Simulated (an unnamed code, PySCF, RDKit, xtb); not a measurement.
# Solving GaSi2H4OF, step by step, part 2 of 2

Given the formula GaSi2H4OF and nothing else, which arrangement of the atoms is the most stable in the gas at 298.15 K, and what are its properties?

xtb, the unnamed code and PySCF; isolated molecules. The steps go on from the part before.

**11. c203b at MP2/def2-TZVPP**

Contents of input.yaml:

```yaml
crystal:
  periodic: [false, false, false]
  atoms:
    - {symbol: F, position_ang: [-0.758966, 1.428687, 2.648124]}
    - {symbol: Ga, position_ang: [-0.618085, -2.553671, 1.666766]}
    - {symbol: O, position_ang: [0.202971, -0.944080, 1.901984]}
    - {symbol: Si, position_ang: [0.575976, 0.628957, 2.157828]}
    - {symbol: Si, position_ang: [1.268459, 1.602780, 0.143603]}
    - {symbol: H, position_ang: [1.575121, 3.058466, 0.298556]}
    - {symbol: H, position_ang: [0.188854, 1.444121, -0.880633]}
    - {symbol: H, position_ang: [2.497280, 0.908608, -0.355778]}
    - {symbol: H, position_ang: [1.568271, 0.762255, 3.264370]}
basis:
  gaussian:
    orbitals: def2-TZVPP
correlation:
  method: mp2
  frozen_orbitals: {Ga: 9, H: 0, F: 1, O: 1, Si: 5}
```

Launch:

```sh
$ dft run input.yaml --threads 2 --pin off --max-ram 4350MiB --events-out events.jsonl --progress --plain --runs-dir runs
```

The program printed (excerpt; [...] marks lines left out):

```text
Warning: RAYON_NUM_THREADS=2 ignored (pool sized by the plan → 2); use --threads N
Functional definition: HF
  name "HF"
[...]
1520 factors; integrals over basis functions are off by at most 1.0e-3 eV
[...]
mean field -72872.38942961 eV, -2678.0109168584 hartree, gradient 5.0e-6 eV, S^2 0.000000; 0 other end points of the search recorded, 0 dependent functions left out
21 core orbitals not correlated: weight in the atoms' cores, before any rotation towards them, 1.000 or more for the frozen orbitals, at most 0.000 for the correlated occupied ones
reference -72872.38942961 eV, -2678.0109168584 hartree; 19, 19 occupied and 210, 210 virtual orbitals, 1520 factors
second order -25.18006813 eV of doubles, -0.00000000 eV of singles
Total energy: -72897.56949774 eV, -2678.9362672946 hartree
```

It took 5.1 s on 2 threads of Intel Xeon 6975P-C (Granite Rapids), shared host.

**12. c969a at CCSD(T)/def2-SVP**

Contents of input.yaml:

```yaml
crystal:
  periodic: [false, false, false]
  atoms:
    - {symbol: F, position_ang: [-0.301574, 1.194593, 1.267345]}
    - {symbol: Ga, position_ang: [0.633619, -1.262659, 2.055300]}
    - {symbol: O, position_ang: [2.065448, -0.669419, 1.052186]}
    - {symbol: Si, position_ang: [0.723403, 2.087337, 0.309347]}
    - {symbol: Si, position_ang: [2.566294, 0.618685, 0.154779]}
    - {symbol: H, position_ang: [-0.018342, 2.369576, -0.955759]}
    - {symbol: H, position_ang: [0.951646, 3.379366, 1.022699]}
    - {symbol: H, position_ang: [2.838447, 0.261262, -1.273235]}
    - {symbol: H, position_ang: [3.802040, 1.262575, 0.701981]}
basis:
  gaussian:
    orbitals: def2-SVP
correlation:
  method: ccsd_t
  frozen_orbitals: {Ga: 9, H: 0, F: 1, O: 1, Si: 5}
```

Launch:

```sh
$ dft run input.yaml --threads 2 --pin off --max-ram 4350MiB --events-out events.jsonl --progress --plain --runs-dir runs
```

The program printed (excerpt; [...] marks lines left out):

```text
Warning: RAYON_NUM_THREADS=2 ignored (pool sized by the plan → 2); use --threads N
[... 2 set-up lines as earlier in the session ...]
[...]
1111 factors; integrals over basis functions are off by at most 1.1e-3 eV
[...]
mean field -72853.23041542 eV, -2677.3068360733 hartree, gradient 7.3e-6 eV, S^2 0.000000; 0 other end points of the search recorded, 0 dependent functions left out
21 core orbitals not correlated: weight in the atoms' cores, before any rotation towards them, 1.000 or more for the frozen orbitals, at most 0.000 for the correlated occupied ones
reference -72853.23041542 eV, -2677.3068360733 hartree; 19, 19 occupied and 76, 76 virtual orbitals, 1111 factors
second order -20.49767554 eV of doubles, -0.00000000 eV of singles
cycle   1  -20.52205775 eV  change   -2.4e-2 eV  update   1.4e-1
[...]
cycle  10  -21.40479115 eV  change   -2.0e-5 eV  update   1.3e-5
perturbative correction -0.56880544 eV, -0.0209032145 hartree
Total energy: -72875.20401201 eV, -2678.1143508540 hartree
```

Run time: 9.6 s. Hardware: 2 threads of Intel Xeon 6975P-C (Granite Rapids), shared host.

**13. The ranking**

Energies in kcal/mol from c203b; G adds the thermal terms to the CCSD(T)/def2-SVP + MP2/def2-TZVPP - MP2/def2-SVP energy. The columns left of the relaxed level are at the tight-binding geometries.

| label | SMILES | spin | GFN2-xTB | HF/STO-3G | r2SCAN-D4/def2-SVP | PBE0-D3(BJ)/def2-SVP | HF/def2-SVP | MP2/def2-SVP | CCSD(T)/def2-SVP + MP2/def2-TZVPP - MP2/def2-SVP | G | share at equilibrium | T1 |
| --- | --- | --- | --- | --- | --- | --- | --- | --- | --- | --- | --- | --- |
| c203b | [F][SiH]([SiH3])[O][Ga] ‡ | singlet | 0.0 | 0.0 | 0.0 | 0.0 | 0.0 | 0.0 | 0.0 | 0.0 | 100.0 % | 0.015 |
| c261a | [F][SiH2][SiH2][O][Ga] ‡ | singlet | -1.3 | 8.6 | 10.9 | 8.8 | 8.2 | 8.9 | 8.5 | 9.1 | < 0.1 % | 0.015 |
| c969a | [F][SiH2][SiH2][O][Ga] ‡ | singlet | -5.7 | 16.8 | 9.7 | 7.2 | 9.7 | 8.0 | 8.9 | 10.5 | < 0.1 % | 0.015 |

‡ marks the bonded skeleton alone, with all bonds drawn single: no Lewis structure was assigned that passes a check against the bond lengths.

Lowest found: c203b, `[F][SiH]([SiH3])[O][Ga]` ‡, a singlet of point group C1. Bond lengths: Ga2–O3 1.822 Å, F1–Si4 1.632 Å, O3–Si4 1.637 Å, Si4–Si5 2.342 Å, Si5–H6 1.496 Å, Si5–H7 1.497 Å, Si5–H8 1.497 Å, Si4–H9 1.492 Å. Some angles: Ga2–O3–Si4 166.4°, F1–Si4–O3 109.4°, F1–Si4–Si5 107.3°, O3–Si4–Si5 109.4°, F1–Si4–H9 106.1°, O3–Si4–H9 110.7°, Si5–Si4–H9 113.8°, Si4–Si5–H6 112.1°, Si4–Si5–H7 109.3°, Si4–Si5–H8 109.7°.

```xyz
9

F    -0.7590    1.4287    2.6481
Ga   -0.6181   -2.5537    1.6668
O     0.2030   -0.9441    1.9020
Si    0.5760    0.6290    2.1578
Si    1.2685    1.6028    0.1436
H     1.5751    3.0585    0.2986
H     0.1889    1.4441   -0.8806
H     2.4973    0.9086   -0.3558
H     1.5683    0.7623    3.2644
```

‡ marks the bonded skeleton alone, with all bonds drawn single: no Lewis structure was assigned that passes a check against the bond lengths.

**14. Density, orbitals and dipole (PBE0/def2-TZVPD)**

Contents of input.yaml:

```yaml
crystal:
  periodic: [false, false, false]
  atoms:
    - symbol: F
      position_ang: [-0.758966, 1.428687, 2.648124]
    - symbol: Ga
      position_ang: [-0.618085, -2.553671, 1.666766]
    - symbol: O
      position_ang: [0.202971, -0.944080, 1.901984]
    - symbol: Si
      position_ang: [0.575976, 0.628957, 2.157828]
    - symbol: Si
      position_ang: [1.268459, 1.602780, 0.143603]
    - symbol: H
      position_ang: [1.575121, 3.058466, 0.298556]
    - symbol: H
      position_ang: [0.188854, 1.444121, -0.880633]
    - symbol: H
      position_ang: [2.497280, 0.908608, -0.355778]
    - symbol: H
      position_ang: [1.568271, 0.762255, 3.264370]
basis:
  gaussian:
    orbitals: def2-TZVPD
hamiltonian:
  xc: pbe0
output: {forces: true, orbitals: {seedname: orbitals}}
```

Launch:

```sh
$ dft run input.yaml --threads 2 --pin off --max-ram 4350MiB --events-out events.jsonl --progress --plain --runs-dir runs
```

The program printed (excerpt; [...] marks lines left out):

```text
Warning: RAYON_NUM_THREADS=2 ignored (pool sized by the plan → 2); use --threads N
[... 2 set-up lines as earlier in the session ...]
[...]
1601 factors; their error is unknown
[...]
mean field -72950.61874209 eV, -2680.8857910663 hartree, gradient 7.4e-5 eV, S^2 0.000000; 0 other end points of the search recorded, 0 dependent functions left out
[...]
reference -72950.61878817 eV, -2680.8857927600 hartree; 40, 40 occupied and 216, 216 virtual orbitals, 1601 factors
[...]
Atom 4 at     1.268459     1.602780     0.143603 Å, force     0.041709     0.081053    -0.138026 eV/Å
Atom 5 at     1.575121     3.058466     0.298556 Å, force    -0.021239    -0.128164    -0.016111 eV/Å
Atom 6 at     0.188854     1.444121    -0.880633 Å, force     0.101220     0.018805     0.081306 eV/Å
Atom 7 at     2.497280     0.908608    -0.355778 Å, force    -0.106641     0.067389     0.046213 eV/Å
Atom 8 at     1.568271     0.762255     3.264370 Å, force    -0.108928    -0.019017    -0.048215 eV/Å
Dipole moment:     0.042559    -0.472475    -0.090977 e Å
```

Run time: 10 s. Hardware: 2 threads of Intel Xeon 6975P-C (Granite Rapids), shared host; peak memory 0.93 GiB.

**15. Frequencies after a tight-binding relaxation (GFN2-xTB)**

Contents of start.xyz:

```xyz
9
c203b
F     -0.758966     1.428687     2.648124
Ga    -0.618085    -2.553671     1.666766
O      0.202971    -0.944080     1.901984
Si     0.575976     0.628957     2.157828
Si     1.268459     1.602780     0.143603
H      1.575121     3.058466     0.298556
H      0.188854     1.444121    -0.880633
H      2.497280     0.908608    -0.355778
H      1.568271     0.762255     3.264370
```

Launch:

```sh
$ xtb start.xyz --gfn 2 --ohess tight
```

The program printed (excerpt; [...] marks lines left out):

```text
[...]
         ::                     SUMMARY                     ::
         :::::::::::::::::::::::::::::::::::::::::::::::::::::
         :: total energy             -15.686614972077 Eh    ::
         :: gradient norm              0.000146296036 Eh/a0 ::
         :: HOMO-LUMO gap              4.383218505069 eV    ::
         ::.................................................::
         :: SCC energy               -15.757938399872 Eh    ::
         :: -> isotropic ES            0.070519080523 Eh    ::
         :: -> anisotropic ES          0.001386938465 Eh    ::
         :: -> anisotropic XC          0.000721565662 Eh    ::
         :: -> dispersion             -0.007000458740 Eh    ::
         :: repulsion energy           0.071323427795 Eh    ::
         :: add. restraining           0.000000000000 Eh    ::
         :: total charge               0.000000000000 e     ::
         :::::::::::::::::::::::::::::::::::::::::::::::::::::
[...]
          | TOTAL ENERGY              -15.686614972084 Eh   |
          | TOTAL ENTHALPY            -15.638590833534 Eh   |
          | TOTAL FREE ENERGY         -15.683566363111 Eh   |
          | GRADIENT NORM               0.000146074411 Eh/α |
[...]
```

**16. Electronic excitations (TD-B3LYP/def2-SVPD)**

An in-house driver calls PySCF's response routines at TD-B3LYP/def2-SVPD; it has no typed input.

The program printed:

```text
coarse grid: 40608 points
cycle   1  E = -2680.7926183948  dE = -3.019e-01  |g| = 1.073e+00  |ddm| = 4.180e+00
cycle   2  E = -2679.3357416254  dE =  1.457e+00  |g| = 2.727e+00  |ddm| = 3.715e+00
cycle   3  E = -2680.9679358397  dE = -1.632e+00  |g| = 3.872e-01  |ddm| = 2.421e+00
cycle   4  E = -2680.9930337317  dE = -2.510e-02  |g| = 1.998e-01  |ddm| = 6.152e-01
cycle   5  E = -2680.9992164073  dE = -6.183e-03  |g| = 4.785e-02  |ddm| = 2.271e-01
cycle   6  E = -2680.9997042063  dE = -4.878e-04  |g| = 9.306e-03  |ddm| = 8.866e-02
cycle   7  E = -2680.9997200199  dE = -1.581e-05  |g| = 3.262e-03  |ddm| = 2.279e-02
cycle   8  E = -2680.9997217939  dE = -1.774e-06  |g| = 3.942e-04  |ddm| = 7.368e-03
final grid: 81448 points
cycle   9  E = -2680.9997031558  dE = -6.216e-08  |g| = 4.413e-04  |ddm| = 5.119e-03
cycle  10  E = -2680.9997031172  dE =  3.858e-08  |g| = 6.508e-04  |ddm| = 2.092e-03
cycle  11  E = -2680.9997032014  dE = -8.419e-08  |g| = 1.577e-04  |ddm| = 1.035e-03
cycle  12  E = -2680.9997032068  dE = -5.331e-09  |g| = 2.002e-05  |ddm| = 1.846e-04
cycle  13  E = -2680.9997032068  dE = -5.002e-11  |g| = 6.063e-06  |ddm| = 3.975e-05
converged SCF energy = -2680.9997032068

Static polarisability (au): isotropic 93.506, principal 78.527 88.578 113.412

Singlet excitations
state   eV       nm        f      main configurations
  1   5.1027    243.0   0.00987   H->L 0.79, H-1->L 0.16
  2   5.2225    237.4   0.04339   H->L+1 0.84, H-1->L+1 0.10
  3   5.7312    216.3   0.18423   H-1->L 0.57, H-1->L+1 0.22, H->L 0.12
  4   5.7684    214.9   0.19733   H-1->L+1 0.62, H-1->L 0.22
  5   6.4029    193.6   0.03476   H->L+2 0.81, H-1->L+2 0.14
  6   6.5349    189.7   0.05800   H->L+3 0.74, H-1->L+3 0.10, H-2->L+1 0.08
  7   6.5628    188.9   0.01058   H-2->L+1 0.75, H->L+3 0.09
  8   6.7283    184.3   0.01098   H-2->L 0.60, H-1->L+2 0.16

Triplet excitations (Tamm-Dancoff, eV): 3.9667 3.9828 5.0302
```

The roots found:

| excited state | energy (eV) | strength |
| --- | --- | --- |
| 1 | 5.103 | 0.0099 |
| 2 | 5.223 | 0.0434 |
| 3 | 5.731 | 0.1842 |
| 4 | 5.768 | 0.1973 |
| 5 | 6.403 | 0.0348 |
| 6 | 6.535 | 0.0580 |
| 7 | 6.563 | 0.0106 |
| 8 | 6.728 | 0.0110 |

**17. NMR shieldings (GIAO PBE0/pcSseg-1)**

An in-house driver calls PySCF's response routines at GIAO PBE0/pcSseg-1; it has no typed input.

The program printed:

```text
coarse grid: 40608 points
cycle   1  E = -2680.3217224476  dE = -3.645e-01  |g| = 1.300e+00  |ddm| = 2.789e+00
cycle   2  E = -2679.3014778113  dE =  1.020e+00  |g| = 2.528e+00  |ddm| = 2.180e+00
cycle   3  E = -2680.4932003858  dE = -1.192e+00  |g| = 5.050e-01  |ddm| = 1.768e+00
cycle   4  E = -2680.5383363838  dE = -4.514e-02  |g| = 1.475e-01  |ddm| = 4.145e-01
cycle   5  E = -2680.5409557786  dE = -2.619e-03  |g| = 4.619e-02  |ddm| = 1.314e-01
cycle   6  E = -2680.5412999187  dE = -3.441e-04  |g| = 1.081e-02  |ddm| = 4.075e-02
cycle   7  E = -2680.5413151476  dE = -1.523e-05  |g| = 3.618e-03  |ddm| = 9.638e-03
cycle   8  E = -2680.5413173878  dE = -2.240e-06  |g| = 3.727e-04  |ddm| = 3.335e-03
final grid: 81448 points
cycle   9  E = -2680.5413228495  dE = -4.197e-08  |g| = 3.403e-04  |ddm| = 1.061e-03
cycle  10  E = -2680.5413228455  dE =  3.982e-09  |g| = 3.965e-04  |ddm| = 6.168e-04
cycle  11  E = -2680.5413228692  dE = -2.367e-08  |g| = 8.440e-05  |ddm| = 3.084e-04
cycle  12  E = -2680.5413228704  dE = -1.233e-09  |g| = 1.562e-05  |ddm| = 6.022e-05
cycle  13  E = -2680.5413228704  dE = -3.956e-11  |g| = 6.007e-06  |ddm| = 1.227e-05
converged SCF energy = -2680.5413228704

GIAO shielding tensors (ppm)
atom      isotropic    diamagn.    paramagn.     s11        s22        s33       span
  0 F      319.768     469.574    -149.806    217.007    332.479    409.817    192.810
  1 Ga    1950.217    2638.649    -688.431   1597.656   1641.453   2611.543   1013.888
  2 O      107.871     401.996    -294.125    -45.952     59.800    309.766    355.719
  3 Si     363.871     876.554    -512.682    331.432    368.343    391.839     60.407
  4 Si     461.922     881.301    -419.379    455.119    461.171    469.478     14.359
  5 H       27.955      28.609      -0.654     24.878     25.565     33.422      8.545
  6 H       27.948      30.827      -2.880     25.062     26.290     32.491      7.428
  7 H       28.035      29.686      -1.650     25.027     26.382     32.697      7.670
  8 H       25.744      26.098      -0.354     22.601     23.463     31.169      8.568
```

Isotropic shieldings (absolute, not shifts):

| atoms | shielding (ppm) |
| --- | --- |
| F1 | 319.8 |
| Ga2 | 1950.2 |
| O3 | 107.9 |
| Si4 | 363.9 |
| Si5 | 461.9 |
| H6 | 27.95 |
| H7 | 27.95 |
| H8 | 28.04 |
| H9 | 25.74 |

**18. The cation at the same geometry (PBE0/def2-TZVPD)**

Contents of input.yaml:

```yaml
crystal:
  periodic: [false, false, false]
  atoms:
    - {symbol: F, position_ang: [-0.758966, 1.428687, 2.648124]}
    - {symbol: Ga, position_ang: [-0.618085, -2.553671, 1.666766]}
    - {symbol: O, position_ang: [0.202971, -0.944080, 1.901984]}
    - {symbol: Si, position_ang: [0.575976, 0.628957, 2.157828]}
    - {symbol: Si, position_ang: [1.268459, 1.602780, 0.143603]}
    - {symbol: H, position_ang: [1.575121, 3.058466, 0.298556]}
    - {symbol: H, position_ang: [0.188854, 1.444121, -0.880633]}
    - {symbol: H, position_ang: [2.497280, 0.908608, -0.355778]}
    - {symbol: H, position_ang: [1.568271, 0.762255, 3.264370]}
basis:
  gaussian: {orbitals: def2-TZVPD}
total_charge: 1
magnetization: {spin_polarized: true, initial_magnetization: 1}
hamiltonian: {xc: {name: PBE0}}
```

Launch:

```sh
$ dft run input.yaml --threads 2 --pin off --max-ram 4350MiB --events-out events.jsonl --progress --plain --runs-dir runs
```

The program printed (excerpt; [...] marks lines left out):

```text
Warning: RAYON_NUM_THREADS=2 ignored (pool sized by the plan → 2); use --threads N
[... 2 set-up lines as earlier in the session ...]
[...]
1601 factors; their error is unknown
[...]
mean field -72941.26117547 eV, -2680.5419068358 hartree, gradient 3.9e-5 eV, S^2 0.757886; 3 other end points of the search recorded, 0 dependent functions left out
reference -72941.26122055 eV, -2680.5419084927 hartree; 40, 39 occupied and 216, 217 virtual orbitals, 1601 factors
Total energy: -72941.26122055 eV, -2680.5419084927 hartree
```

It took 27 s on 2 threads of Intel Xeon 6975P-C (Granite Rapids), shared host; peak memory 1.2 GiB.

Difference from the parent: 9.36 eV.

**19. The anion at the same geometry (PBE0/def2-TZVPD)**

Edit input.yaml of step 18 so:

```diff
@@ -13,5 +13,11 @@
 basis:
-  gaussian: {orbitals: def2-TZVPD}
-total_charge: 1
-magnetization: {spin_polarized: true, initial_magnetization: 1}
-hamiltonian: {xc: {name: PBE0}}
+  gaussian:
+    orbitals: def2-TZVPD
+total_charge: -1
+magnetization:
+  spin_polarized: true
+  initial_magnetization: 1
+hamiltonian:
+  xc: pbe0
+scf:
+  lower_state_search: "off"
```

Launch:

```sh
$ dft run input.yaml --threads 2 --pin off --max-ram 4350MiB --events-out events.jsonl --progress --plain --runs-dir runs
```

The program printed (excerpt; [...] marks lines left out):

```text
Warning: RAYON_NUM_THREADS=2 ignored (pool sized by the plan → 2); use --threads N
[... 2 set-up lines as earlier in the session ...]
[...]
1601 factors; their error is unknown
[...]
mean field -72950.53469922 eV, -2680.8827025479 hartree, gradient 5.0e-6 eV, S^2 0.754674; 0 other end points of the search recorded, 0 dependent functions left out
reference -72950.53474922 eV, -2680.8827043852 hartree; 41, 40 occupied and 215, 216 virtual orbitals, 1601 factors
Total energy: -72950.53474922 eV, -2680.8827043852 hartree
Checks for a lower state left out: stability, starts, cluster_reference, orbital_swaps, neighbouring_geometries, increment
```

Wall time 18 s (2 threads of Intel Xeon 6975P-C (Granite Rapids), shared host); peak memory 1.7 GiB.

Parent less the species with the added electron: -0.08 eV. The extra electron isn't bound at this geometry, so the number measures the basis, not the molecule.

**20. The triplet at the same geometry (PBE0/def2-TZVPD)**

Edit input.yaml of step 19 so:

```diff
@@ -15,9 +15,6 @@
     orbitals: def2-TZVPD
-total_charge: -1
 magnetization:
   spin_polarized: true
-  initial_magnetization: 1
+  initial_magnetization: 2
 hamiltonian:
-  xc: pbe0
-scf:
-  lower_state_search: "off"
+  xc: {name: PBE0}
```

Launch:

```sh
$ dft run input.yaml --threads 2 --pin off --max-ram 4350MiB --events-out events.jsonl --progress --plain --runs-dir runs
```

The program printed (excerpt; [...] marks lines left out):

```text
Warning: RAYON_NUM_THREADS=2 ignored (pool sized by the plan → 2); use --threads N
[... 2 set-up lines as earlier in the session ...]
[...]
1601 factors; their error is unknown
[...]
mean field -72946.82615464 eV, -2680.7464160483 hartree, gradient 4.9e-6 eV, S^2 2.002817; 3 other end points of the search recorded, 0 dependent functions left out
reference -72946.82619941 eV, -2680.7464176937 hartree; 41, 39 occupied and 215, 217 virtual orbitals, 1601 factors
Total energy: -72946.82619941 eV, -2680.7464176937 hartree
```

It took 44 s on 2 threads of Intel Xeon 6975P-C (Granite Rapids), shared host; peak memory 1.7 GiB.

It lies 3.79 eV above the singlet.

**21. What came out**

What follows sums up all 2 parts.

| quantity | value |
| --- | --- |
| lowest structure found | [F][SiH]([SiH3])[O][Ga] ‡, singlet, C1 |
| next finalist | [F][SiH2][SiH2][O][Ga] ‡, singlet, 9.1 kcal/mol higher in G |
| share at equilibrium, among the finalists | 100.0 % |
| funnel | 114 starts, 86 minima at GFN2-xTB, 17 screening runs, 3 rescued, 4 relaxed, 3 ranked |
| harmonic wavenumbers, lowest and highest (PBE0-D3(BJ)/def2-SVP) | 31 and 2237 cm⁻¹ |
| rotational constants, same geometry | 0.1158, 0.02663, 0.02297 cm⁻¹ |
| dipole moment (PBE0/def2-TZVPD) | 2.32 D |
| HOMO energy (PBE0/def2-TZVPD) | -7.63 eV |
| LUMO energy (PBE0/def2-TZVPD) | -1.44 eV |
| HOMO–LUMO gap (PBE0/def2-TZVPD) | 6.19 eV |
| lowest excitation (TD-B3LYP/def2-SVPD) | 5.10 eV (f = 0.010) |
| strongest of the states computed, same level | 5.77 eV (f = 0.197) |
| lowest triplet excitation, same level, Tamm-Dancoff | 3.97 eV |
| vertical ionisation energy | 9.36 eV |
| vertical electron affinity | -0.08 eV (unbound: the value depends on the basis) |
| vertical triplet less singlet | +3.79 eV |

In words: The lowest structure found is `[F][SiH]([SiH3])[O][Ga]` ‡. Among the finalists first place is clear (9.1 kcal/mol); structures outside the list aren't covered. HF/STO-3G, r2SCAN-D4/def2-SVP, PBE0-D3(BJ)/def2-SVP, HF/def2-SVP and MP2/def2-SVP already put its bonding pattern lowest among the structures in one piece; GFN2-xTB favours the singlet [F][SiH2][SiH2][O][Ga] ‡. 2 minima inside the window were never screened. Lowest found is not proven lowest: the search is finite, and each finalist counts with one conformer. Patterns outside the rules of the enumeration were met only by chance.

‡ marks the bonded skeleton alone, with all bonds drawn single: no Lewis structure was assigned that passes a check against the bond lengths.
